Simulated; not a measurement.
# A bilayer of two SnO sheets of the antiPbO type: two sheets slid over each other

A grid of calculations on a bilayer of two SnO sheets of the antiPbO type (8 atoms in the cell), to see where the energy is lowest and how it rises around there.

Method: DFT PBE+D3(BJ), scalar-relativistic, plane waves, PAW.

4 further runs of the same task are left out: 4 set aside as unsound or not needed. Runs told in other sessions of the task aren't counted.

### Step 1. The starting structure

Symmetry: P4/nmm, No. 129, tetragonal system. Conventional cell: a = 4.723 Å, b = 4.723 Å, c = 30.000 Å, α = 90.00°, β = 90.00°, γ = 90.00°. Sn (site symmetry -4m2) is surrounded by 4 O at 2.39 Å. O (site symmetry 4mm) has 4 Sn at 2.39 Å in its first shell of neighbours.

As a file:

```xyz
4
Lattice="4.7230 0.0000 0.0000 0.0000 4.7230 0.0000 0.0000 0.0000 30.0000" Properties=species:S:1:pos:R:3 pbc="T T T"
Sn    0.0000    0.0000   15.0000
Sn    2.3615    2.3615   15.0000
O     0.0000    2.3615   15.3637
O     2.3615    0.0000   14.6363
```

This sheet was relaxed beforehand with the same method; its gap on the mesh is 0.07 eV.

### Step 2. The lower layer alone in the bilayer's cell

A dipole layer in the vacuum cancels the field that periodic copies would set up if the slab's two faces differ.

The input, input.yaml:

```yaml
crystal:
  lattice:
    - [4.7229721006, 0.0, 0.0]
    - [0.0, 4.7229721006, 0.0]
    - [0.0, 0.0, 18.9549999963]
  atoms:
    - { symbol: Sn, position: [0.0, 0.0, 0.2565945661] }
    - { symbol: Sn, position: [0.5, 0.5, 0.2565945661] }
    - { symbol: O, position: [0.0, 0.5, 0.2757847533] }
    - { symbol: O, position: [0.5, 0.0, 0.2374043788] }
basis:
  ecutwfc: 420
kpoints:
  mp_grid: { grid: [7, 7, 1] }
hamiltonian:
  xc: pbe
  pseudopotentials: { kind: paw, paw: { folder: soft_1 } }
  dispersion: d3bj
scf:
  occupations: { method: gaussian, width: 0.05 }
output:
  forces: true
  eigenvalues: true
efield:
  axis: 3
  dipole_correction: true
  ramp_width: 0.04
```

Launch:

```sh
> dft run input.yaml --threads 1 --pin off --max-ram 3072MiB --backend cpu --events-out ev --progress --plain --runs-dir out
```

What it wrote, shortened:

```text
Warning: RAYON_NUM_THREADS=1 ignored (pool sized by the plan → 1); use --threads N
[...]
Pseudopotentials: kind: paw
Pseudopotential: Sn, paw, valence charge 14, recommended cutoff 420 eV (normal), <dir>
Pseudopotential: O, paw, valence charge 6, recommended cutoff 420 eV (normal), <dir>
Functional definition: PBE
[...]
Crystal: 4 atoms, lattice volume = 422.819 Å³
Basis set: ecut = 420 eV, 8295 PW (Γ), exchange–correlation on 64×64×256 points (8 copies of the dense FFT grid, shifted against one another)
Bands: 24, of which v1, the nominal top of the filled ones, is band 20 counted from 1 (19 counted from 0)
Symmetry: 8 space group operations
k-points: 10 of 49
[...]
SCF converged after 11 iterations
Free energy (F): -13181.150753 eV
[...]
E sigma→0 (E₀):  -13181.150753 eV
Entropy (-TS):   -0.000001 eV (-0.000 meV/atom)
Fermi energy:    -0.824784 eV
Dipole field:    D = -0.000027 V/Å  (p = -0.000063 e·Å, saw-weighted, corrected)
Work function:   Φ+ = 3.0721 eV   Φ− = 3.0716 eV
Levels:          The Fermi level and band energies are counted from a zero that moves with the ramp; work functions are not
[...]
--- Forces (eV/Å), atoms counted from 1 ---
  atom   1  Sn     0.00000000     0.00000000     0.00006136
  atom   2  Sn     0.00000000     0.00000000     0.00006136
  atom   3  O     -0.00000000     0.00000000     0.00408426
  atom   4  O      0.00000000     0.00000000    -0.00413509
[...]
--- Band table (eV; the first three rows and the last of 10) ---
[... band rows left out ...]
[...]
```

Run time: 14 s. Hardware: 1 thread of Arm Neoverse V1, shared host; peak memory 0.46 GiB.

This gives gap on the mesh 0.29 eV (a mesh can miss band crossings, so it may be none).

### Step 3. Setting up the map

Atoms count from 1 in the order of the input.

The upper layer of a bilayer is slid over the lower one; relaxed at each slide: nothing; the origin of the map has O8 above O3; the distance between the facing planes is held at 2.80 Å.

The axes are (1) slide of the upper layer along the first cell vector, from O8 above O3: 10 values from 0.0 to 0.9, periodic; (2) slide of the upper layer along the second cell vector, from O8 above O3: 10 values from 0.0 to 0.9, periodic.

Nothing else is relaxed. Points are written as (first, second).

The two vectors of the plane (Å): (4.723, 0.000, 0.000); (0.000, 4.723, 0.000).

Of the runs on the grid, 8 are shown in the steps below; the others differ only in the two coordinates.

### Step 4. Grid point (2/10, 2/10) of the map's two axes

input.yaml: that of step 2 with these lines changed.

```diff
@@ -10,2 +10,6 @@
     - { symbol: O, position: [0.5, 0.0, 0.2374043788] }
+    - { symbol: Sn, position: [-0.3, 0.7, 0.4426932207] }
+    - { symbol: Sn, position: [0.2, 1.2, 0.4426932207] }
+    - { symbol: O, position: [-0.3, 1.2, 0.461883408] }
+    - { symbol: O, position: [0.2, 0.7, 0.4235030335] }
 basis:
```

Launch:

```sh
> dft run input.yaml --threads 1 --pin off --max-ram 3072MiB --backend cpu --events-out ev --progress --plain --runs-dir out
```

What it wrote:

```text
Warning: RAYON_NUM_THREADS=1 ignored (pool sized by the plan → 1); use --threads N
Engine: dft, aarch64-unknown-linux-gnu
[... 4 set-up lines as earlier in the session ...]
  parameter kappa = 0.804
  parameter beta = 0.06672455060314922
  exchange = pbe_x(kappa = kappa, mu = beta*pi^2/3)
  correlation = pbe_c(beta = beta)
Crystal: 8 atoms, lattice volume = 422.819 Å³
Basis set: ecut = 420 eV, 8295 PW (Γ), exchange–correlation on 64×64×256 points (8 copies of the dense FFT grid, shifted against one another)
Bands: 48, of which v1, the nominal top of the filled ones, is band 40 counted from 1 (39 counted from 0)
Symmetry: 2 space group operations
k-points: 16 of 49 (time reversal used)
Non-local potential: Sn, projectors of the file, l = 0: 2, l = 1: 2, l = 2: 2, l = 3: 1
Non-local potential: O, projectors of the file, l = 0: 2, l = 1: 2, l = 2: 1
PAW form: soft (Blöchl's): semilocal exchange-correlation on the pseudo side does not see the compensation charge
PAW one-centre angular grid: Sn, 590 points (default); XC on 64 Gauss nodes
PAW one-centre angular grid: O, 110 points (default); XC on 64 Gauss nodes
Initial density: superposition of atomic densities (neutral atoms: chi_scale 0, normalization atom)
Initial wavefunctions: pseudopotential atomic-orbital guess
Functional: x = pbe(κ = 0.804, μ = 0.2195149727645171), c = pbe(β = 0.06672455060314922)
SCF iter   1: F=—  HF=-26372.730123 eV  |F-HF|=—  |Δ(HF+E_count)|=         —  Δρ=8.59e-2  dr2=4.01e1  ethr=3.10e-3  p=0.000 e·Å  D=1.49e-6 V/Å  ΔV_dip=-0.00 eV  dr2_dipole=7.24e-9  V_vac-E_F(+/−)=5.88/5.88 eV  ⟨swp⟩=7.8  Hψ=3004  notcnv=0  defer=1
efield: sawtooth ramp at fractional position 0.8296 (placed from the atoms, in the widest stretch of the axis that holds none; the zero of the levels goes with the place), width 0.0400; the density the first Hamiltonian is built on has a dipole p = 0.000 e·Å; the dipole correction subtracts the counter field D = 1.49e-6 V/Å, which shifts the + side's vacuum level by -0.00 eV against the − side's; the planar-averaged density in the ramp window peaks in size at 1.6e-6 e/Å³
preconditioner: auto → Resta (q_TF=auto, 2.067 Å⁻¹)  ε∞=1.9  [insulator: Δε(μ)=1.212 eV  Ē_g=17.084 eV  σ=0.050 eV  W_gap=1.00  n_scr=68 (ndim 8)  ℏωp=16.2 eV  f_vac=0.586  D(μ)=0.00/eV (n_scr^D=0)  ε∞_Penn≈1.9  vacuum switching on, ρ_ref=2.1e-2 e/Å³]
SCF iter   2: F=—  HF=-26367.615987 eV  |F-HF|=—  |Δ(HF+E_count)|=    5.11e0  Δρ=8.81e-2  dr2=2.59e1  ethr=3.10e-3  p=-0.000 e·Å  D=-3.96e-5 V/Å  ΔV_dip=0.00 eV  dr2_dipole=5.04e-7  V_vac-E_F(+/−)=3.08/3.08 eV  ⟨swp⟩=4.3  Hψ=1873  notcnv=0  defer=53
preconditioner: auto → LDOS  [insulator: Δε(μ)=0.144 eV  Ē_g=16.620 eV  σ=0.050 eV  W_gap=0.96  n_scr=68 (ndim 8)  ℏωp=16.2 eV  f_vac=0.599  D(μ)=0.47/eV (n_scr^D=2)  ε∞_Penn≈1.9  β→1.0]
SCF iter   3: F=—  HF=-26363.222061 eV  |F-HF|=—  |Δ(HF+E_count)|=    4.39e0  Δρ=1.27e-2  dr2=1.37e0  ethr=3.10e-3  p=0.000 e·Å  D=1.52e-6 V/Å  ΔV_dip=-0.00 eV  dr2_dipole=1.35e-7  V_vac-E_F(+/−)=4.08/4.08 eV  ⟨swp⟩=3.9  Hψ=1535  notcnv=0  defer=50
SCF iter   4: F=—  HF=-26363.108214 eV  |F-HF|=—  |Δ(HF+E_count)|=   1.14e-1  Δρ=1.14e-2  dr2=9.31e-1  ethr=1.72e-3  p=-0.000 e·Å  D=-1.15e-4 V/Å  ΔV_dip=0.00 eV  dr2_dipole=7.38e-8  V_vac-E_F(+/−)=3.16/3.16 eV  ⟨swp⟩=3.2  Hψ=1245  notcnv=0  defer=45
SCF iter   5: F=—  HF=-26363.003805 eV  |F-HF|=—  |Δ(HF+E_count)|=   1.04e-1  Δρ=7.31e-3  dr2=3.67e-1  ethr=1.16e-3  p=-0.000 e·Å  D=-4.80e-5 V/Å  ΔV_dip=0.00 eV  dr2_dipole=1.13e-8  V_vac-E_F(+/−)=3.32/3.32 eV  ⟨swp⟩=2.0  Hψ=752  notcnv=0  defer=45
SCF iter   6: F=—  HF=-26362.941522 eV  |F-HF|=—  |Δ(HF+E_count)|=   6.23e-2  Δρ=2.03e-3  dr2=2.90e-2  ethr=4.59e-4  p=-0.000 e·Å  D=-1.34e-5 V/Å  ΔV_dip=0.00 eV  dr2_dipole=8.04e-9  V_vac-E_F(+/−)=3.48/3.48 eV  ⟨swp⟩=2.3  Hψ=973  notcnv=0  defer=45
SCF iter   7: F=—  HF=-26362.937254 eV  |F-HF|=—  |Δ(HF+E_count)|=   4.27e-3  Δρ=1.09e-4  dr2=4.23e-5  ethr=3.63e-5  p=0.000 e·Å  D=1.34e-7 V/Å  ΔV_dip=-0.00 eV  dr2_dipole=2.90e-9  V_vac-E_F(+/−)=3.54/3.54 eV  ⟨swp⟩=2.0  Hψ=979  notcnv=0  defer=49
SCF iter   8: F=—  HF=-26362.937333 eV  |F-HF|=—  |Δ(HF+E_count)|=   7.89e-5  Δρ=2.61e-5  dr2=2.29e-6  ethr=5.28e-8  p=-0.000 e·Å  D=-1.22e-6 V/Å  ΔV_dip=0.00 eV  dr2_dipole=6.35e-11  V_vac-E_F(+/−)=3.54/3.54 eV  ⟨swp⟩=3.1  Hψ=1625  notcnv=0  defer=49
SCF iter   9: F=—  HF=-26362.937334 eV  |F-HF|=—  |Δ(HF+E_count)|=   1.49e-6  Δρ=1.42e-5  dr2=1.41e-6  ethr=2.86e-9  p=0.000 e·Å  D=9.77e-7 V/Å  ΔV_dip=-0.00 eV  dr2_dipole=1.27e-9  V_vac-E_F(+/−)=3.54/3.54 eV  ⟨swp⟩=2.4  Hψ=1367  notcnv=0  defer=49
SCF iter  10: F=-26362.937334 eV  HF=-26362.937334 eV  |F-HF|=8.52e-9  |Δ(HF+E_count)|=   1.19e-7  Δρ=3.67e-6  dr2=9.67e-8  ethr=1.25e-10  p=0.000 e·Å  D=1.37e-7 V/Å  ΔV_dip=-0.00 eV  dr2_dipole=1.13e-11  V_vac-E_F(+/−)=3.54/3.54 eV  ⟨swp⟩=14.8  Hψ=4565  notcnv=0
SCF 1 converged in 10 iterations: F = -26362.937334 eV  dr2 = 9.67e-8
SCF converged after 10 iterations
Free energy (F): -26362.937334 eV
Harris-Foulkes:  -26362.937334 eV  (|F-HF|=8.52e-9)
Internal energy: -26362.933234 eV  (E = F + TS)
E sigma→0 (E₀):  -26362.935284 eV
Entropy (-TS):   -0.004100 eV (-0.513 meV/atom)
Fermi energy:    0.954695 eV
Dipole field:    D = 0.000003 V/Å  (p = 0.000008 e·Å, saw-weighted, corrected)
Work function:   Φ+ = 3.5441 eV   Φ− = 3.5442 eV
Levels:          The Fermi level and band energies are counted from a zero that moves with the ramp; work functions are not
--- Per-component energies (eV) ---
  E_band       = -1072.810008
  E_kinetic    = 1327.293480
  E_local      = -42292.102255  (includes V_loc(G=0)·N_el)
  E_nonlocal   = 788.927796
  E_hartree    = 20617.546020
  E_xc         = -786.277285
  E_vxc        = -680.356605  (∫ρ·V_xc dr)
  E_paw        = -18118.146817  (= ΣΔE_a)
  E_vpaw       = -1451.710861  (= ΣTr[D̂ρ^β])
  E_aug_tail   = 0.004118  (compensation charges beyond the density's cutoff)
  E_efield     = 0.000000  (sawtooth field / dipole correction)
  E_vefield    = 0.000000  (∫n·V_field dr)
  E_ewald      = 12100.990994
  E_disp       = -1.169284  (pairwise vdW)
  E_smearing   = -0.004100  (= −TS)
  E_closure    = 0.000000  (closes the sum)
  Σ components = -26362.937334   (vs F -26362.937334, Δ=0.00e0)
--- Forces (eV/Å), atoms counted from 1 ---
  atom   1  Sn     0.05601656    -0.00520893     0.36900279
  atom   2  Sn    -0.00520893     0.05601656     0.36900279
  atom   3  O     -0.19594404    -0.19594404    -0.46900780
  atom   4  O      0.00858667     0.00858667     0.05060046
  atom   5  Sn     0.00521041    -0.05601791    -0.36901219
  atom   6  Sn    -0.05601791     0.00521041    -0.36901219
  atom   7  O     -0.00858698    -0.00858698    -0.05060458
  atom   8  O      0.19594533     0.19594533     0.46901140
  max |Σ_I F_I| component: 1.93e-5 eV/Å
--- Band table (eV; the first three rows and the last of 16) ---
  k-point 0: bands = ["-21.0688", "-21.0657", "-21.0214", "-21.0137", "-20.8906", "-20.8905", "-20.8675", "-20.8645", "-20.8637", "-20.8632", "-20.8354", "-20.8247", "-20.8236", "-20.8195", "-20.8172", "-20.8102", "-20.6915", "-20.6908", "-20.6554", "-20.6552", "-17.3719", "-17.2560", "-16.3676", "-16.3136", "-5.5763", "-5.0252", "-4.9954", "-4.9314", "-4.8864", "-4.8816", "-3.6504", "-3.6428", "-3.3909", "-2.9771", "-2.9768", "-2.9129", "-2.8706", "-2.5462", "-1.8277", "-1.2786", "1.5589", "2.5616", "2.6466", "3.3285", "4.0600", "4.7556", "5.2387", "5.6559"]
  k-point 1: bands = ["-21.0440", "-21.0408", "-21.0089", "-21.0009", "-20.8798", "-20.8798", "-20.8660", "-20.8635", "-20.8623", "-20.8610", "-20.8394", "-20.8291", "-20.8260", "-20.8216", "-20.8194", "-20.8127", "-20.6997", "-20.6990", "-20.6680", "-20.6678", "-17.3438", "-17.2331", "-16.4358", "-16.3799", "-5.8628", "-5.6338", "-5.4072", "-5.2511", "-4.8605", "-4.7939", "-3.5815", "-3.0593", "-3.0431", "-2.8083", "-2.6104", "-2.5117", "-2.4866", "-2.3686", "-1.8126", "-1.2116", "1.5111", "2.2918", "2.5665", "3.3210", "4.1863", "4.8413", "5.2256", "5.3584"]
  k-point 2: bands = ["-20.9837", "-20.9779", "-20.9744", "-20.9678", "-20.8643", "-20.8622", "-20.8598", "-20.8556", "-20.8491", "-20.8488", "-20.8457", "-20.8389", "-20.8320", "-20.8272", "-20.8255", "-20.8193", "-20.7274", "-20.7270", "-20.7026", "-20.7024", "-17.2524", "-17.1572", "-16.6184", "-16.5539", "-6.3839", "-6.2232", "-5.9925", "-5.7916", "-4.5909", "-4.5274", "-3.3410", "-3.3215", "-3.2943", "-2.3673", "-2.1363", "-1.9000", "-1.4028", "-1.3337", "-1.1289", "-0.8444", "1.4054", "1.8303", "2.5669", "3.1257", "4.4390", "4.5691", "5.0274", "5.2793"]
  k-point 15: bands = ["-20.9238", "-20.9222", "-20.9168", "-20.9148", "-20.8881", "-20.8785", "-20.8760", "-20.8740", "-20.8190", "-20.8165", "-20.8136", "-20.8051", "-20.7832", "-20.7832", "-20.7649", "-20.7638", "-20.7608", "-20.7516", "-20.7396", "-20.7379", "-17.0948", "-17.0721", "-17.0093", "-16.9163", "-7.6371", "-7.4635", "-7.2966", "-7.1139", "-2.9357", "-2.5319", "-2.4986", "-2.4583", "-2.2081", "-2.1595", "-2.0767", "-1.7781", "0.3574", "0.8237", "0.8290", "0.9396", "1.1369", "1.3322", "1.4995", "2.2173", "2.5972", "2.7833", "2.9757", "3.3036"]
```

Wall time 35 s (1 thread of Arm Neoverse V1, shared host); peak memory 0.57 GiB.

Read from this run: work function 3.54 eV.

### Step 5. Grid point (4/10, 4/10) of the map's two axes

input.yaml: that of step 4 with these lines changed.

```diff
@@ -10,6 +10,6 @@
     - { symbol: O, position: [0.5, 0.0, 0.2374043788] }
-    - { symbol: Sn, position: [-0.3, 0.7, 0.4426932207] }
-    - { symbol: Sn, position: [0.2, 1.2, 0.4426932207] }
-    - { symbol: O, position: [-0.3, 1.2, 0.461883408] }
-    - { symbol: O, position: [0.2, 0.7, 0.4235030335] }
+    - { symbol: Sn, position: [-0.1, 0.9, 0.4426932207] }
+    - { symbol: Sn, position: [0.4, 1.4, 0.4426932207] }
+    - { symbol: O, position: [-0.1, 1.4, 0.461883408] }
+    - { symbol: O, position: [0.4, 0.9, 0.4235030335] }
 basis:
```

Launch:

```sh
> dft run input.yaml --threads 1 --pin off --max-ram 3072MiB --backend cpu --events-out ev --progress --plain --runs-dir out
```

What it wrote, shortened:

```text
[...]
SCF converged after 10 iterations
Free energy (F): -26363.186296 eV
[...]
E sigma→0 (E₀):  -26363.185670 eV
Entropy (-TS):   -0.001253 eV (-0.157 meV/atom)
Fermi energy:    0.943319 eV
Dipole field:    D = -0.000003 V/Å  (p = -0.000007 e·Å, saw-weighted, corrected)
Work function:   Φ+ = 3.5509 eV   Φ− = 3.5509 eV
[...]
  atom   2  Sn    -0.00493878     0.00008437     0.60464137
  atom   3  O     -0.02071374    -0.02071374    -0.41624325
  atom   4  O     -0.05601205    -0.05601205    -0.19899791
  atom   5  Sn     0.00493911    -0.00008428    -0.60462965
  atom   6  Sn    -0.00008428     0.00493911    -0.60462965
  atom   7  O      0.05601138     0.05601138     0.19899800
  atom   8  O      0.02071310     0.02071310     0.41623757
[...]
--- Band table (eV; the first three rows and the last of 16) ---
[...]
```

It took 36 s on 1 thread of Arm Neoverse V1, shared host; peak memory 0.58 GiB.

Read from this run: work function 3.55 eV.

### Step 6. Grid point (1/10, 2/10) of the map's two axes

input.yaml: that of step 5 with these lines changed.

```diff
@@ -10,6 +10,6 @@
     - { symbol: O, position: [0.5, 0.0, 0.2374043788] }
-    - { symbol: Sn, position: [-0.1, 0.9, 0.4426932207] }
-    - { symbol: Sn, position: [0.4, 1.4, 0.4426932207] }
-    - { symbol: O, position: [-0.1, 1.4, 0.461883408] }
-    - { symbol: O, position: [0.4, 0.9, 0.4235030335] }
+    - { symbol: Sn, position: [-0.4, 0.7, 0.4426932207] }
+    - { symbol: Sn, position: [0.1, 1.2, 0.4426932207] }
+    - { symbol: O, position: [-0.4, 1.2, 0.461883408] }
+    - { symbol: O, position: [0.1, 0.7, 0.4235030335] }
 basis:
```

Launch:

```sh
> dft run input.yaml --threads 1 --pin off --max-ram 3072MiB --backend cpu --events-out ev --progress --plain --runs-dir out
```

What it wrote, shortened:

```text
[...]
SCF converged after 10 iterations
Free energy (F): -26362.888238 eV
[...]
E sigma→0 (E₀):  -26362.886501 eV
Entropy (-TS):   -0.003475 eV (-0.434 meV/atom)
Fermi energy:    0.939376 eV
Dipole field:    D = -0.000027 V/Å  (p = -0.000064 e·Å, saw-weighted, corrected)
Work function:   Φ+ = 3.5601 eV   Φ− = 3.5596 eV
[...]
  atom   2  Sn     0.02104642     0.07606525     0.45421926
  atom   3  O     -0.12602723    -0.31088939    -0.64410489
  atom   4  O     -0.00352493     0.07535249     0.09364116
  atom   5  Sn    -0.02104855    -0.07606258    -0.45419262
  atom   6  Sn    -0.03481227     0.02423925    -0.34541344
  atom   7  O      0.00352269    -0.07535002    -0.09365343
  atom   8  O      0.12602849     0.31089305     0.64409277
[...]
--- Band table (eV; the first three rows and the last of 25) ---
[...]
```

Run time: 54 s. Hardware: 1 thread of Arm Neoverse V1, shared host; peak memory 0.66 GiB.

From the log: work function 3.56 eV.

### Step 7. Point (1/10, 4/10) of the map's two axes

input.yaml: that of step 6 with these lines changed.

```diff
@@ -10,6 +10,6 @@
     - { symbol: O, position: [0.5, 0.0, 0.2374043788] }
-    - { symbol: Sn, position: [-0.4, 0.7, 0.4426932207] }
-    - { symbol: Sn, position: [0.1, 1.2, 0.4426932207] }
-    - { symbol: O, position: [-0.4, 1.2, 0.461883408] }
-    - { symbol: O, position: [0.1, 0.7, 0.4235030335] }
+    - { symbol: Sn, position: [-0.4, 0.9, 0.4426932207] }
+    - { symbol: Sn, position: [0.1, 1.4, 0.4426932207] }
+    - { symbol: O, position: [-0.4, 1.4, 0.461883408] }
+    - { symbol: O, position: [0.1, 0.9, 0.4235030335] }
 basis:
```

Launch:

```sh
> dft run input.yaml --threads 1 --pin off --max-ram 3072MiB --backend cpu --events-out ev --progress --plain --runs-dir out
```

What it wrote, shortened:

```text
[...]
SCF converged after 10 iterations
Free energy (F): -26363.063153 eV
[...]
E sigma→0 (E₀):  -26363.061673 eV
Entropy (-TS):   -0.002960 eV (-0.370 meV/atom)
Fermi energy:    1.198380 eV
Dipole field:    D = -0.000006 V/Å  (p = -0.000015 e·Å, saw-weighted, corrected)
Work function:   Φ+ = 3.3046 eV   Φ− = 3.3045 eV
[...]
  atom   2  Sn     0.03641651     0.04705178     0.28925994
  atom   3  O     -0.04032135    -0.17004982     0.01579631
  atom   4  O     -0.05785521     0.05225583     0.05269245
  atom   5  Sn    -0.03641764    -0.04705184    -0.28925348
  atom   6  Sn    -0.04659187     0.07077203    -0.26951499
  atom   7  O      0.05785359    -0.05225464    -0.05269374
  atom   8  O      0.04032324     0.17005023    -0.01579983
[...]
--- Band table (eV; the first three rows and the last of 25) ---
[...]
```

Run time: 51 s. Hardware: 1 thread of Arm Neoverse V1, shared host; peak memory 0.66 GiB.

This gives work function 3.30 eV; gap on the mesh 15 meV, too small against the smearing to count.

(Continued in part 2 of 3.)
